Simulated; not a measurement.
# Sb2Se3: relaxing cell and atoms, single point and phonons, part 2 of 2

Aim: for Sb2Se3, 3 runs in a chain (relaxing cell and atoms, single point and phonons).

DFT PBE+D3(BJ), scalar-relativistic, plane waves, PAW, and further levels as typed in the inputs.

### Step 4. Phonons: PBE+D3(BJ), no spin

It takes the final geometry of step 2.

The input, input.yaml:

```yaml
crystal:
  lattice:
    - [1.9653888342, -1.1347177725, 8.9910532616]
    - [0.0, 2.269435545, 8.9910532616]
    - [-1.9653888342, -1.1347177725, 8.9910532616]
  atoms:
    - { symbol: Sb, position: [0.4012748313, 0.4012748313, 0.4012748313] }
    - { symbol: Sb, position: [0.5987251687, 0.5987251687, 0.5987251687] }
    - { symbol: Se, position: [0.0, 0.0, 0.0] }
    - { symbol: Se, position: [0.2071084888, 0.2071084888, 0.2071084888] }
    - { symbol: Se, position: [0.7928915112, 0.7928915112, 0.7928915112] }
scf:
  occupations: { method: gaussian, width: 0.02 }
output: {}
hamiltonian:
  xc: pbe
  dispersion: d3bj
kpoints:
  mp_grid: { grid: [10, 10, 10] }
phonons:
  method: fd
  supercell: [1, 1, 1]
  amplitude: 0.02
  eigenvectors: true
  rigid_motions: translations
```

On the command line:

```
dft run input.yaml --threads 8 --pin off --max-ram 32768MiB --backend cpu --events-out ev --progress --plain --runs-dir out
```

Log:

```text
Warning: RAYON_NUM_THREADS=8 ignored (pool sized by the plan → 8); use --threads N
Engine: dft, x86_64-unknown-linux-gnu
Pseudopotentials: kind: paw
Pseudopotential: Sb, paw, valence charge 15, recommended cutoff 420 eV (normal), Sb.paw
Pseudopotential: Se, paw, valence charge 16, recommended cutoff 420 eV (normal), Se.paw
Functional definition: PBE
  parameter kappa = 0.804
  parameter beta = 0.06672455060314922
  exchange = pbe_x(kappa = kappa, mu = beta*pi^2/3)
  correlation = pbe_c(beta = beta)
Crystal: 5 atoms, lattice volume = 120.309 Å³
Basis set: ecut = 420 eV, 2359 PW (Γ), exchange–correlation on 128×128×128 points (8 copies of the dense FFT grid, shifted against one another)
Bands: 47, of which v1, the nominal top of the filled ones, is band 39 counted from 1 (38 counted from 0)
Symmetry: 12 space group operations
k-points: 116 of 1000
Non-local potential: Sb, projectors of the file, l = 0: 2, l = 1: 2, l = 2: 2, l = 3: 2
Non-local potential: Se, projectors of the file, l = 0: 2, l = 1: 2, l = 2: 3, l = 3: 1
PAW form: soft (Blöchl's): semilocal exchange-correlation on the pseudo side does not see the compensation charge
PAW one-centre angular grid: Sb, 590 points (default); XC on 64 Gauss nodes
PAW one-centre angular grid: Se, 590 points (default); XC on 64 Gauss nodes
Initial density: superposition of atomic densities (neutral atoms: chi_scale 0, normalization atom), corrected by the library's trained network
Initial wavefunctions: pseudopotential atomic-orbital guess
Functional: x = pbe(κ = 0.804, μ = 0.2195149727645171), c = pbe(β = 0.06672455060314922)
SCF iter   1: F=—  HF=-29379.328935 eV  |F-HF|=—  |Δ(HF+E_count)|=         —  Δρ=1.75e-3  dr2=7.11e-3  ethr=1.77e-3  ⟨swp⟩=7.8  Hψ=21871  notcnv=0  defer=5
preconditioner: auto → Resta (q_TF=auto, 2.538 Å⁻¹)  ε∞=4.5  [insulator: Δε(μ)=0.322 eV  Ē_g=9.562 eV  σ=0.020 eV  W_gap=1.00  n_scr=36 (ndim 8)  ℏωp=17.9 eV  f_vac=0.011  D(μ)=0.00/eV (n_scr^D=0)  ε∞_Penn≈4.5]
SCF iter   2: F=—  HF=-29379.326467 eV  |F-HF|=—  |Δ(HF+E_count)|=   2.47e-3  Δρ=8.91e-4  dr2=1.04e-3  ethr=9.11e-6  ⟨swp⟩=2.4  Hψ=10278  notcnv=0  defer=203
SCF iter   3: F=—  HF=-29379.326538 eV  |F-HF|=—  |Δ(HF+E_count)|=   7.11e-5  Δρ=4.26e-4  dr2=2.51e-4  ethr=1.34e-6  ⟨swp⟩=2.0  Hψ=6220  notcnv=0  defer=203
SCF iter   4: F=—  HF=-29379.326624 eV  |F-HF|=—  |Δ(HF+E_count)|=   8.54e-5  Δρ=1.09e-4  dr2=1.83e-5  ethr=3.22e-7  ⟨swp⟩=2.0  Hψ=6858  notcnv=0  defer=203
SCF iter   5: F=—  HF=-29379.326619 eV  |F-HF|=—  |Δ(HF+E_count)|=   4.61e-6  Δρ=4.35e-5  dr2=2.61e-6  ethr=2.34e-8  ⟨swp⟩=2.0  Hψ=9773  notcnv=0  defer=203
SCF iter   6: F=—  HF=-29379.326661 eV  |F-HF|=—  |Δ(HF+E_count)|=   4.22e-5  Δρ=1.28e-5  dr2=2.65e-7  ethr=3.35e-9  ⟨swp⟩=2.0  Hψ=9358  notcnv=0  defer=203
SCF iter   7: F=—  HF=-29379.326661 eV  |F-HF|=—  |Δ(HF+E_count)|=   1.94e-7  Δρ=4.43e-6  dr2=2.45e-8  ethr=3.40e-10  ⟨swp⟩=2.0  Hψ=9773  notcnv=0  defer=203
SCF iter   8: F=—  HF=-29379.326661 eV  |F-HF|=—  |Δ(HF+E_count)|=   2.07e-8  Δρ=1.24e-6  dr2=1.94e-9  ethr=3.14e-11  ⟨swp⟩=2.0  Hψ=9773  notcnv=0  defer=203
SCF iter   9: F=-29379.326661 eV  HF=-29379.326661 eV  |F-HF|=1.13e-10  |Δ(HF+E_count)|=   1.67e-9  Δρ=5.15e-7  dr2=3.79e-10  ethr=1.28e-12  ⟨swp⟩=9.1  Hψ=23426  notcnv=0
SCF 1 converged in 9 iterations: F = -29379.326661 eV  dr2 = 3.79e-10
Symmetry: 2 space group operations
k-points: 282 of 1000 (time reversal used)
Initial density: handed on by an earlier stage of this run
Initial wavefunctions: those handed on with the density
iter 1 solved again at ethr=5.80e-7 eV; its pass at ethr=3.10e-3 eV (dr2=4.52e-4 eV) is discarded
SCF iter   1: F=—  HF=-29379.325752 eV  |F-HF|=—  |Δ(HF+E_count)|=         —  Δρ=6.13e-4  dr2=4.33e-4  ethr=5.80e-7  ⟨swp⟩=2.6  Hψ=53272  notcnv=0  defer=491
preconditioner: auto → Resta (q_TF=auto, 2.538 Å⁻¹)  ε∞=4.5  [insulator: Δε(μ)=0.323 eV  Ē_g=9.567 eV  σ=0.020 eV  W_gap=1.00  n_scr=36 (ndim 8)  ℏωp=17.9 eV  f_vac=0.010  D(μ)=0.00/eV (n_scr^D=0)  ε∞_Penn≈4.5]
SCF iter   2: F=—  HF=-29379.325665 eV  |F-HF|=—  |Δ(HF+E_count)|=   8.68e-5  Δρ=2.87e-4  dr2=6.32e-5  ethr=5.55e-7  ⟨swp⟩=2.0  Hψ=13513  notcnv=0  defer=491
SCF iter   3: F=—  HF=-29379.325648 eV  |F-HF|=—  |Δ(HF+E_count)|=   1.66e-5  Δρ=8.21e-5  dr2=9.77e-6  ethr=8.10e-8  ⟨swp⟩=2.0  Hψ=21570  notcnv=0  defer=491
SCF iter   4: F=—  HF=-29379.325648 eV  |F-HF|=—  |Δ(HF+E_count)|=   6.89e-7  Δρ=2.83e-5  dr2=1.06e-6  ethr=1.25e-8  ⟨swp⟩=2.0  Hψ=23760  notcnv=0  defer=491
SCF iter   5: F=—  HF=-29379.325688 eV  |F-HF|=—  |Δ(HF+E_count)|=   4.03e-5  Δρ=5.96e-6  dr2=5.74e-8  ethr=1.36e-9  ⟨swp⟩=2.4  Hψ=23334  notcnv=0  defer=491
SCF iter   6: F=—  HF=-29379.325688 eV  |F-HF|=—  |Δ(HF+E_count)|=   7.62e-9  Δρ=2.35e-6  dr2=1.47e-8  ethr=7.36e-11  ⟨swp⟩=2.0  Hψ=23761  notcnv=0  defer=491
SCF iter   7: F=—  HF=-29379.325688 eV  |F-HF|=—  |Δ(HF+E_count)|=   4.07e-9  Δρ=1.21e-6  dr2=5.34e-9  ethr=1.89e-11  ⟨swp⟩=2.0  Hψ=15468  notcnv=0  defer=491
SCF iter   8: F=—  HF=-29379.325688 eV  |F-HF|=—  |Δ(HF+E_count)|=  3.89e-10  Δρ=4.75e-7  dr2=5.46e-10  ethr=6.85e-12  ⟨swp⟩=2.3  Hψ=21157  notcnv=0  defer=491
SCF iter   9: F=-29379.325688 eV  HF=-29379.325688 eV  |F-HF|=2.18e-11  |Δ(HF+E_count)|=  1.24e-10  Δρ=1.60e-7  dr2=2.92e-11  ethr=1.00e-12  ⟨swp⟩=4.8  Hψ=45636  notcnv=0
SCF 2 converged in 9 iterations: F = -29379.325688 eV  dr2 = 2.92e-11
iter 1 solved again at ethr=9.53e-7 eV; its pass at ethr=3.10e-3 eV (dr2=7.43e-4 eV) is discarded
SCF iter   1: F=—  HF=-29379.325628 eV  |F-HF|=—  |Δ(HF+E_count)|=         —  Δρ=6.37e-4  dr2=6.23e-4  ethr=9.53e-7  ⟨swp⟩=2.0  Hψ=55585  notcnv=0  defer=490
preconditioner: auto → Resta (q_TF=auto, 2.538 Å⁻¹)  ε∞=4.5  [insulator: Δε(μ)=0.329 eV  Ē_g=9.574 eV  σ=0.020 eV  W_gap=1.00  n_scr=36 (ndim 8)  ℏωp=17.9 eV  f_vac=0.010  D(μ)=0.00/eV (n_scr^D=0)  ε∞_Penn≈4.5]
SCF iter   2: F=—  HF=-29379.325510 eV  |F-HF|=—  |Δ(HF+E_count)|=   1.18e-4  Δρ=3.08e-4  dr2=8.67e-5  ethr=7.99e-7  ⟨swp⟩=2.0  Hψ=14068  notcnv=0  defer=490
SCF iter   3: F=—  HF=-29379.325484 eV  |F-HF|=—  |Δ(HF+E_count)|=   2.63e-5  Δρ=9.89e-5  dr2=1.70e-5  ethr=1.11e-7  ⟨swp⟩=2.0  Hψ=23731  notcnv=0  defer=490
SCF iter   4: F=—  HF=-29379.325485 eV  |F-HF|=—  |Δ(HF+E_count)|=   1.19e-6  Δρ=3.54e-5  dr2=3.63e-6  ethr=2.18e-8  ⟨swp⟩=2.3  Hψ=23173  notcnv=0  defer=490
SCF iter   5: F=—  HF=-29379.325524 eV  |F-HF|=—  |Δ(HF+E_count)|=   3.89e-5  Δρ=1.58e-5  dr2=7.99e-7  ethr=4.65e-9  ⟨swp⟩=2.2  Hψ=15913  notcnv=0  defer=490
SCF iter   6: F=—  HF=-29379.325524 eV  |F-HF|=—  |Δ(HF+E_count)|=   4.26e-8  Δρ=4.58e-6  dr2=3.05e-8  ethr=1.02e-9  ⟨swp⟩=2.5  Hψ=19985  notcnv=0  defer=490
SCF iter   7: F=—  HF=-29379.325524 eV  |F-HF|=—  |Δ(HF+E_count)|=   1.27e-8  Δρ=2.02e-6  dr2=6.37e-9  ethr=3.91e-11  ⟨swp⟩=2.0  Hψ=23761  notcnv=0  defer=490
SCF iter   8: F=—  HF=-29379.325524 eV  |F-HF|=—  |Δ(HF+E_count)|=   4.64e-9  Δρ=6.16e-7  dr2=5.24e-10  ethr=8.16e-12  ⟨swp⟩=2.0  Hψ=23761  notcnv=0  defer=490
SCF iter   9: F=-29379.325524 eV  HF=-29379.325524 eV  |F-HF|=4.37e-11  |Δ(HF+E_count)|=  4.51e-10  Δρ=1.79e-7  dr2=3.79e-11  ethr=1.00e-12  ⟨swp⟩=5.0  Hψ=50144  notcnv=0
SCF 3 converged in 9 iterations: F = -29379.325524 eV  dr2 = 3.79e-11
iter 1 solved again at ethr=1.27e-9 eV; its pass at ethr=3.10e-3 eV (dr2=9.88e-7 eV) is discarded
SCF iter   1: F=—  HF=-29379.325552 eV  |F-HF|=—  |Δ(HF+E_count)|=         —  Δρ=4.12e-5  dr2=1.03e-6  ethr=1.27e-9  ⟨swp⟩=3.0  Hψ=61084  notcnv=0  defer=490
preconditioner: auto → Resta (q_TF=auto, 2.538 Å⁻¹)  ε∞=4.5  [insulator: Δε(μ)=0.314 eV  Ē_g=9.560 eV  σ=0.020 eV  W_gap=1.00  n_scr=36 (ndim 8)  ℏωp=17.9 eV  f_vac=0.010  D(μ)=0.00/eV (n_scr^D=0)  ε∞_Penn≈4.5]
SCF iter   2: F=—  HF=-29379.325546 eV  |F-HF|=—  |Δ(HF+E_count)|=   6.53e-6  Δρ=2.17e-5  dr2=1.92e-7  ethr=1.27e-9  ⟨swp⟩=2.1  Hψ=14934  notcnv=0  defer=490
SCF iter   3: F=—  HF=-29379.325546 eV  |F-HF|=—  |Δ(HF+E_count)|=   1.64e-8  Δρ=8.11e-6  dr2=5.21e-8  ethr=2.46e-10  ⟨swp⟩=2.3  Hψ=20551  notcnv=0  defer=490
SCF iter   4: F=—  HF=-29379.325546 eV  |F-HF|=—  |Δ(HF+E_count)|=  1.27e-10  Δρ=1.47e-6  dr2=7.25e-9  ethr=6.68e-11  ⟨swp⟩=2.3  Hψ=19137  notcnv=0  defer=490
SCF iter   5: F=—  HF=-29379.325546 eV  |F-HF|=—  |Δ(HF+E_count)|=  6.04e-10  Δρ=6.47e-7  dr2=5.76e-10  ethr=9.29e-12  ⟨swp⟩=2.2  Hψ=20564  notcnv=0  defer=490
SCF iter   6: F=-29379.325546 eV  HF=-29379.325546 eV  |F-HF|=1.46e-11  |Δ(HF+E_count)|=  1.09e-10  Δρ=2.16e-7  dr2=6.29e-11  ethr=1.00e-12  ⟨swp⟩=4.2  Hψ=47526  notcnv=0
SCF 4 converged in 6 iterations: F = -29379.325546 eV  dr2 = 6.29e-11
iter 1 solved again at ethr=5.52e-7 eV; its pass at ethr=3.10e-3 eV (dr2=4.30e-4 eV) is discarded
SCF iter   1: F=—  HF=-29379.325565 eV  |F-HF|=—  |Δ(HF+E_count)|=         —  Δρ=5.39e-4  dr2=4.12e-4  ethr=5.52e-7  ⟨swp⟩=2.2  Hψ=57761  notcnv=0  defer=463
preconditioner: auto → Resta (q_TF=auto, 2.538 Å⁻¹)  ε∞=4.5  [insulator: Δε(μ)=0.320 eV  Ē_g=9.569 eV  σ=0.020 eV  W_gap=1.00  n_scr=36 (ndim 8)  ℏωp=17.9 eV  f_vac=0.010  D(μ)=0.00/eV (n_scr^D=0)  ε∞_Penn≈4.5]
SCF iter   2: F=—  HF=-29379.325499 eV  |F-HF|=—  |Δ(HF+E_count)|=   6.68e-5  Δρ=2.83e-4  dr2=7.16e-5  ethr=5.28e-7  ⟨swp⟩=1.8  Hψ=13176  notcnv=0  defer=463
SCF iter   3: F=—  HF=-29379.325486 eV  |F-HF|=—  |Δ(HF+E_count)|=   1.27e-5  Δρ=8.08e-5  dr2=1.42e-5  ethr=9.18e-8  ⟨swp⟩=2.2  Hψ=19390  notcnv=0  defer=463
SCF iter   4: F=—  HF=-29379.325485 eV  |F-HF|=—  |Δ(HF+E_count)|=   6.69e-7  Δρ=3.23e-5  dr2=2.46e-6  ethr=1.82e-8  ⟨swp⟩=2.0  Hψ=23587  notcnv=0  defer=463
SCF iter   5: F=—  HF=-29379.325526 eV  |F-HF|=—  |Δ(HF+E_count)|=   4.10e-5  Δρ=1.33e-5  dr2=7.66e-7  ethr=3.15e-9  ⟨swp⟩=2.0  Hψ=23652  notcnv=0  defer=463
SCF iter   6: F=—  HF=-29379.325526 eV  |F-HF|=—  |Δ(HF+E_count)|=   2.27e-8  Δρ=5.78e-6  dr2=4.12e-8  ethr=9.82e-10  ⟨swp⟩=1.9  Hψ=13655  notcnv=0  defer=463
SCF iter   7: F=—  HF=-29379.325526 eV  |F-HF|=—  |Δ(HF+E_count)|=   3.37e-8  Δρ=1.85e-6  dr2=5.43e-9  ethr=5.28e-11  ⟨swp⟩=2.0  Hψ=23759  notcnv=0  defer=463
SCF iter   8: F=—  HF=-29379.325526 eV  |F-HF|=—  |Δ(HF+E_count)|=   2.66e-9  Δρ=6.23e-7  dr2=5.40e-10  ethr=6.96e-12  ⟨swp⟩=2.0  Hψ=23759  notcnv=0  defer=463
SCF iter   9: F=-29379.325526 eV  HF=-29379.325526 eV  |F-HF|=3.27e-11  |Δ(HF+E_count)|=  6.40e-10  Δρ=1.80e-7  dr2=4.28e-11  ethr=1.00e-12  ⟨swp⟩=5.0  Hψ=48981  notcnv=0
SCF 5 converged in 9 iterations: F = -29379.325526 eV  dr2 = 4.28e-11
iter 1 solved again at ethr=5.87e-9 eV; its pass at ethr=3.10e-3 eV (dr2=4.58e-6 eV) is discarded
SCF iter   1: F=—  HF=-29379.325544 eV  |F-HF|=—  |Δ(HF+E_count)|=         —  Δρ=4.27e-5  dr2=1.67e-6  ethr=5.87e-9  ⟨swp⟩=3.1  Hψ=52107  notcnv=0  defer=488
preconditioner: auto → Resta (q_TF=auto, 2.538 Å⁻¹)  ε∞=4.5  [insulator: Δε(μ)=0.322 eV  Ē_g=9.564 eV  σ=0.020 eV  W_gap=1.00  n_scr=36 (ndim 8)  ℏωp=17.9 eV  f_vac=0.010  D(μ)=0.00/eV (n_scr^D=0)  ε∞_Penn≈4.5]
SCF iter   2: F=—  HF=-29379.325535 eV  |F-HF|=—  |Δ(HF+E_count)|=   9.29e-6  Δρ=2.12e-5  dr2=2.16e-7  ethr=2.14e-9  ⟨swp⟩=1.9  Hψ=13369  notcnv=0  defer=488
SCF iter   3: F=—  HF=-29379.325535 eV  |F-HF|=—  |Δ(HF+E_count)|=  9.57e-10  Δρ=7.82e-6  dr2=5.95e-8  ethr=2.77e-10  ⟨swp⟩=2.2  Hψ=19914  notcnv=0  defer=488
SCF iter   4: F=—  HF=-29379.325535 eV  |F-HF|=—  |Δ(HF+E_count)|=   2.01e-9  Δρ=1.95e-6  dr2=8.54e-9  ethr=7.63e-11  ⟨swp⟩=2.3  Hψ=18533  notcnv=0  defer=488
SCF iter   5: F=—  HF=-29379.325535 eV  |F-HF|=—  |Δ(HF+E_count)|=  4.37e-11  Δρ=5.96e-7  dr2=8.74e-10  ethr=1.09e-11  ⟨swp⟩=2.9  Hψ=22802  notcnv=0  defer=488
SCF iter   6: F=-29379.325535 eV  HF=-29379.325535 eV  |F-HF|=2.55e-11  |Δ(HF+E_count)|=  6.91e-11  Δρ=2.37e-7  dr2=8.39e-11  ethr=1.00e-12  ⟨swp⟩=3.0  Hψ=52455  notcnv=0
SCF 6 converged in 6 iterations: F = -29379.325535 eV  dr2 = 8.39e-11
SCF converged after 9 iterations
Free energy (F): -29379.326661 eV
Harris-Foulkes:  -29379.326661 eV  (|F-HF|=1.13e-10)
Internal energy: -29379.326661 eV  (E = F + TS)
E sigma→0 (E₀):  -29379.326661 eV
Fermi energy:    11.177880 eV
--- Per-component energies (eV) ---
  E_band       = -1362.946177
  E_kinetic    = 772.842444
  E_local      = -9779.560792  (includes V_loc(G=0)·N_el)
  E_nonlocal   = -1063.500862
  E_hartree    = 4762.237384
  E_xc         = -592.546311
  E_vxc        = -490.854725  (∫ρ·V_xc dr)
  E_paw        = -14881.407541  (= ΣΔE_a)
  E_vpaw       = -326.346021  (= ΣTr[D̂ρ^β])
  E_aug_tail   = -0.001771  (compensation charges beyond the density's cutoff)
  E_ewald      = -8595.140340
  E_disp       = -2.248873  (pairwise vdW)
  E_smearing   = -0.000000  (= −TS)
  E_closure    = 0.000000  (closes the sum)
  Σ components = -29379.326661   (vs F -29379.326661, Δ=0.00e0)
--- Forces (eV/Å), atoms counted from 1 ---
  atom   1  Sb     0.00000000     0.00000000    -0.00011059
  atom   2  Sb    -0.00000000    -0.00000000     0.00011059
  atom   3  Se     0.00000000     0.00000000    -0.00000000
  atom   4  Se    -0.00000000     0.00000000    -0.00026120
  atom   5  Se     0.00000000     0.00000000     0.00026120
  max |Σ_I F_I| component: 5.78e-19 eV/Å
--- Band table (eV; the first three rows and the last of 116) ---
  k-point 0: bands = ["-37.1720", "-37.1719", "-37.1719", "-37.1707", "-37.1682", "-37.1682", "-37.1615", "-37.1615", "-37.1612", "-37.1612", "-37.0819", "-37.0718", "-37.0718", "-37.0368", "-37.0368", "-18.7945", "-18.7945", "-18.7938", "-18.7938", "-18.7863", "-18.7850", "-18.7809", "-18.7809", "-18.7797", "-18.7797", "-4.4272", "-3.1805", "-3.0902", "1.8765", "2.8215", "8.3998", "8.3998", "8.4214", "8.4505", "8.5156", "8.5156", "9.2052", "9.2052", "10.9440", "11.4801", "11.6611", "11.6611", "13.0474", "13.4489", "13.4489", "15.9673", "17.1290"]
  k-point 1: bands = ["-37.1722", "-37.1720", "-37.1717", "-37.1707", "-37.1682", "-37.1681", "-37.1615", "-37.1615", "-37.1611", "-37.1611", "-37.0819", "-37.0718", "-37.0718", "-37.0368", "-37.0367", "-18.7948", "-18.7940", "-18.7932", "-18.7925", "-18.7856", "-18.7843", "-18.7816", "-18.7811", "-18.7804", "-18.7798", "-4.3285", "-3.1431", "-2.9798", "1.8411", "2.7785", "7.3036", "7.5359", "7.9657", "8.2016", "8.8187", "8.8698", "9.1620", "9.6463", "10.2593", "11.8484", "12.1237", "12.5743", "13.0164", "13.3253", "13.4827", "15.7561", "16.3295"]
  k-point 2: bands = ["-37.1722", "-37.1720", "-37.1713", "-37.1708", "-37.1684", "-37.1681", "-37.1616", "-37.1614", "-37.1611", "-37.1610", "-37.0819", "-37.0719", "-37.0718", "-37.0368", "-37.0366", "-18.7959", "-18.7949", "-18.7898", "-18.7891", "-18.7844", "-18.7833", "-18.7822", "-18.7817", "-18.7815", "-18.7799", "-4.0399", "-2.9964", "-2.7181", "1.6823", "2.6026", "6.4505", "6.4874", "7.0329", "7.4940", "8.1632", "9.0892", "9.1245", "9.5056", "10.4565", "12.0727", "12.5600", "12.6735", "13.3254", "13.3802", "14.6429", "14.9178", "16.4850"]
  k-point 115: bands = ["-37.1720", "-37.1719", "-37.1719", "-37.1707", "-37.1682", "-37.1682", "-37.1615", "-37.1615", "-37.1612", "-37.1612", "-37.0819", "-37.0718", "-37.0718", "-37.0368", "-37.0368", "-18.7945", "-18.7945", "-18.7937", "-18.7937", "-18.7862", "-18.7851", "-18.7809", "-18.7809", "-18.7797", "-18.7797", "-4.0825", "-4.0710", "-2.3738", "1.0722", "3.7737", "7.1975", "8.3257", "8.3257", "8.8241", "8.8241", "8.8873", "8.8873", "9.7955", "10.1471", "11.9621", "12.1961", "12.1961", "12.8284", "12.8284", "13.0295", "15.7406", "16.8050"]
--- Phonons: 5 displaced members + reference (amplitude 0.02 Å, Σ member SCF iterations 39) ---
  symmetry images taken by strict's conditions (phonons.symmetry_images: auto; settled by no image being taken that strict refuses)
  ASR residual: 7.156e-4 → 0.000e0 eV/Å²; symmetrization residual: 4.300e-4 eV/Å²
  pairwise dispersion correction: d3bj (s6 = 1.0, s8 = 0.7875, a1 = 0.4289, a2_bohr = 4.4407), with the weights of each atom's references fixed at the reference crystal's, and the forces and stress that the weights' published response gives there kept as a pressure on the atom's counted neighbours (hamiltonian.dispersion)
  largest component of a force at the reference: 2.6e-4 eV/Å
  ASR residual per site (eV/Å²): 7.16e-4 7.16e-4 4.84e-4 4.75e-4 4.75e-4
  Γ frequencies (cm⁻¹): 0.00 0.00 0.00 65.11 65.11 105.35 105.35 106.02 141.08 141.08 156.07 159.67 159.67 193.82 218.62
  density of states and harmonic sums: on the 18×18×18 q-mesh, interpolated from the force constants of a 1×1×1 supercell (no non-analytic term)
  largest difference from the sums on the solved wave vectors: F 5.70e-1 eV, S 8.23e-4 and C_V 2.53e-4 eV/K
  zero-point energy: 0.112235 eV/cell   skipped modes (ω ≤ 0): 69, of them read as no rigid motion or as one in doubt: 66 (6.344e-2 modes/cell left out, lowest -28.56 cm⁻¹)   left out of the sums: 4.26e-3 of the cell's modes: C_V's classical limit lies that fraction below 3 k_B per atom; for a crystal, a wire or a layer, F and S can be off by more, and a phonons.interpolated_qmesh denser along its periods is the remedy for the sampling
```

Run time: 63 s. Hardware: 8 threads of Intel Xeon Platinum 8488C (Sapphire Rapids), shared host; peak memory 1.7 GiB.

Optical levels at the zone centre, without the three acoustic modes (i: imaginary):

| cm⁻¹ | THz | modes |
| --- | --- | --- |
| 65 | 1.95 | 2 |
| 105 | 3.16 | 2 |
| 106 | 3.18 | 1 |
| 141 | 4.23 | 2 |
| 156 | 4.68 | 1 |
| 160 | 4.79 | 2 |
| 194 | 5.81 | 1 |
| 219 | 6.55 | 1 |

Displacements in the lowest optical mode (65 cm⁻¹), eigenvector over the root of the mass, scaled so that the longest move is 1. It is one member of a degenerate level, so its direction within the level is arbitrary.

| atom | x | y | z |
| --- | --- | --- | --- |
| Sb1 | -0.02 | -1.00 | 0.00 |
| Sb2 | 0.02 | 1.00 | 0.00 |
| Se3 | 0.00 | 0.00 | 0.00 |
| Se4 | 0.02 | 0.69 | 0.00 |
| Se5 | -0.02 | -0.69 | 0.00 |

Displacements in the highest mode (219 cm⁻¹), eigenvector over the root of the mass, scaled so that the longest move is 1.

| atom | x | y | z |
| --- | --- | --- | --- |
| Sb1 | 0.00 | 0.00 | 0.76 |
| Sb2 | 0.00 | 0.00 | -0.76 |
| Se3 | 0.00 | 0.00 | 0.00 |
| Se4 | 0.00 | 0.00 | 1.00 |
| Se5 | 0.00 | 0.00 | -1.00 |

### Step 5. Summary of results

The summary covers parts 1 to 2.

| step | level | volume (Å³/atom) | pressure (GPa) | energy (eV) | gap on the mesh (eV) | time |
| --- | --- | --- | --- | --- | --- | --- |
| 2 | PBE+D3(BJ) | 24.06 | 5.0 | -29379.327 | 0.32 | 37 s |
| 3 | PBE with spin-orbit coupling | 24.06 | n/a | -29382.367 | 0.26 | 8 min |

Totals of different systems or levels have different zeros; only balanced differences at one level mean anything.

```
                                 quantity           value
optical modes at Γ (without the LO field)  65 to 219 cm⁻¹
```

All optical modes at Γ are real, so no distortion that keeps the cell lowers the energy to second order; that says nothing of other wave vectors. These are transverse frequencies: in a polar insulator the field of longitudinal modes, left out here, lifts some of them.

The gaps are Kohn-Sham values of a semilocal functional, not quasiparticle or optical gaps. 
